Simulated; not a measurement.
**Ta3C2: one candidate structure**

Where does Ta3C2 go from the start given, anti-A-type sesquioxide type (P-3m1, No. 164)?

Computed with an electronic-structure code (DFT r2SCAN, scalar-relativistic, plane waves, PAW, unless a step's input says otherwise).

### 1 The starting structure

The structure is trigonal, space group P-3m1 (No. 164). Conventional cell: a = 3.609 Å, b = 3.609 Å, c = 5.615 Å, α = 90.00°, β = 90.00°, γ = 120.00°. Around Ta (site symmetry -3m) lie 6 C at 2.50 Å. Ta (site symmetry 3m) is surrounded by 4 C at 2.17 to 2.25 Å. Around C (site symmetry 3m) lie 7 Ta at 2.17 to 2.50 Å.

Coordinates:

```cif
data_structure
_symmetry_space_group_name_H-M 'P 1'
_symmetry_Int_Tables_number 1
_cell_length_a 3.6092
_cell_length_b 3.6092
_cell_length_c 5.6153
_cell_angle_alpha 90.000
_cell_angle_beta 90.000
_cell_angle_gamma 120.000
_cell_volume 63.35
loop_
_atom_site_label
_atom_site_type_symbol
_atom_site_fract_x
_atom_site_fract_y
_atom_site_fract_z
_atom_site_occupancy
Ta1 Ta 0.00000 0.00000 0.00000 1
Ta2 Ta 0.33333 0.66667 0.64500 1
Ta3 Ta 0.66667 0.33333 0.35500 1
C1 C 0.33333 0.66667 0.24500 1
C2 C 0.66667 0.33333 0.75500 1
```

### 2 Probe: one point at the start

File input.yaml:

```yaml
crystal:
  lattice:
    - [3.6092108671, 0.0, 0.0]
    - [-1.8046054336, 3.1256682985, 0.0]
    - [0.0, 0.0, 5.6153458415]
  atoms:
    - { symbol: Ta, position: [0.0, 0.0, 0.0] }
    - { symbol: Ta, position: [0.3333333333, 0.6666666667, 0.645] }
    - { symbol: Ta, position: [0.6666666667, 0.3333333333, 0.355] }
    - { symbol: C, position: [0.3333333333, 0.6666666667, 0.245] }
    - { symbol: C, position: [0.6666666667, 0.3333333333, 0.755] }
basis:
  ecutwfc: 500
kpoints:
  mp_grid: { grid: [6, 6, 4] }
hamiltonian:
  xc: r2scan
scf:
  occupations: { method: gaussian, width: 0.1 }
  lower_state_search: "off"
output:
  forces: true
  stress: true
  eigenvalues: true
```

Launch:

```console
$ dft run input.yaml --threads 1 --pin off --max-ram 3072MiB --backend cpu --events-out ev --progress --plain --runs-dir out
```

What it wrote, shortened:

```text
Warning: RAYON_NUM_THREADS=1 ignored (pool sized by the plan → 1); use --threads N
[...]
Pseudopotentials: kind: paw
Pseudopotential: Ta, paw, valence charge 13, recommended cutoff 500 eV (meta_gga), Ta.paw
Pseudopotential: C, paw, valence charge 4, recommended cutoff 500 eV (meta_gga), C.paw
Functional definition: r2SCAN
[...]
Crystal: 5 atoms, lattice volume = 63.348 Å³
Basis set: ecut = 500 eV, 1641 PW (Γ), exchange–correlation on 108×108×180 points (64 copies of the dense FFT grid, shifted against one another)
Bands: 29, of which v1, the nominal top of the filled ones, is band 24 counted from 1 (23 counted from 0)
Symmetry: 12 space group operations
[...]
SCF converged after 8 iterations
Free energy (F): -30336.075731 eV
[...]
E sigma→0 (E₀):  -30336.071375 eV
Entropy (-TS):   -0.008710 eV (-1.742 meV/atom)
Fermi energy:    19.198791 eV
[...]
--- Forces (eV/Å), atoms counted from 1 ---
  atom   1  Ta    -0.00000000     0.00000000     0.00000000
  atom   2  Ta    -0.00000000    -0.00000000     2.84659162
  atom   3  Ta     0.00000000     0.00000000    -2.84659162
  atom   4  C     -0.00000000    -0.00000000    -1.11648486
  atom   5  C      0.00000000     0.00000000     1.11648486
[...]
--- Stress (GPa, compression-positive) ---
       -0.422977       0.000000      -0.000000
        0.000000      -0.422977       0.000000
        0.000000       0.000000      26.500222
  P = ⅓ Tr σ = 8.5514 GPa (85.514 kbar)
--- Band table (eV; the first three rows and the last of 24) ---
[...]
```

Hardware: 1 thread of Arm Neoverse V2, shared host; peak memory 0.48 GiB.

From the probe: pressure 8.6 GPa, largest force 2.85 eV/Å, gap on this mesh none (metal). Stress or forces are large, so a loose relaxation on a coarse mesh comes first.

(Continued in part 2 of 4.)
